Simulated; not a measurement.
# PrBr3: the cost of one run

Computed with an electronic-structure code (DFT PBE, scalar-relativistic, plane waves, PAW; 4f electrons in the core of a trivalent norm-conserving potential, unless a step's input says otherwise).

1 further run of the same task is left out (it didn't finish). Runs told in other sessions of the task aren't counted.

## Step 1: The structure to begin with

Symmetry: Fm-3m, No. 225, cubic system. Conventional cell: a = 7.936 Å, b = 7.936 Å, c = 7.936 Å, α = 90.00°, β = 90.00°, γ = 90.00°. Around Pr (site symmetry m-3m) lie 8 Br at 3.44 Å. Br (site symmetry -43m) has 4 Pr at 3.44 Å and 4 Br at 3.44 Å in its first shell of neighbours. Br (site symmetry m-3m) has 8 Br at 3.44 Å in its first shell of neighbours.

As a file:

```
CELL_PARAMETERS angstrom
0.00000 3.96797 3.96797
3.96797 0.00000 3.96797
3.96797 3.96797 0.00000
ATOMIC_POSITIONS crystal
Pr 0.00000 0.00000 0.00000
Br 0.25000 0.25000 0.25000
Br 0.75000 0.75000 0.75000
Br 0.50000 0.50000 0.50000
```

A structure generator made this guess: species swapped into a database cell of LiCd3 (Fm-3m, No. 225), with Pr on the Li sites and Br on the Cd sites. Its size is a rough estimate.

## Step 2: Probe: one point on a coarse mesh

Input file input.yaml:

```yaml
crystal:
  lattice:
    - [0.0, 3.967968, 3.967968]
    - [3.967968, 0.0, 3.967968]
    - [3.967968, 3.967968, 0.0]
  atoms:
    - { symbol: Pr, position: [0.0, 0.0, 0.0] }
    - { symbol: Br, position: [0.25, 0.25, 0.25] }
    - { symbol: Br, position: [0.75, 0.75, 0.75] }
    - { symbol: Br, position: [0.5, 0.5, 0.5] }
basis:
  ecutwfc: 660
kpoints:
  mp_grid: { grid: [4, 4, 4] }
hamiltonian:
  xc: pbe
  pseudopotentials:
    kind: paw
    paw: { Pr: "pseudopotentials/pbe/nc/lanthanide_3plus/Pr.nc.paw" }
scf:
  occupations: { method: gaussian, width: 0.1 }
  lower_state_search: "off"
output:
  forces: true
  stress: true
  eigenvalues: true
```

Command:

```
> dft run input.yaml --threads 1 --pin off --max-ram 2560MiB --backend cpu --events-out ev --progress --plain --runs-dir out
```

What time and memory should one allow on 1 thread of Intel Xeon at 2.70GHz, shared host?

About 3.7 s, with a peak of 0.41 GiB.
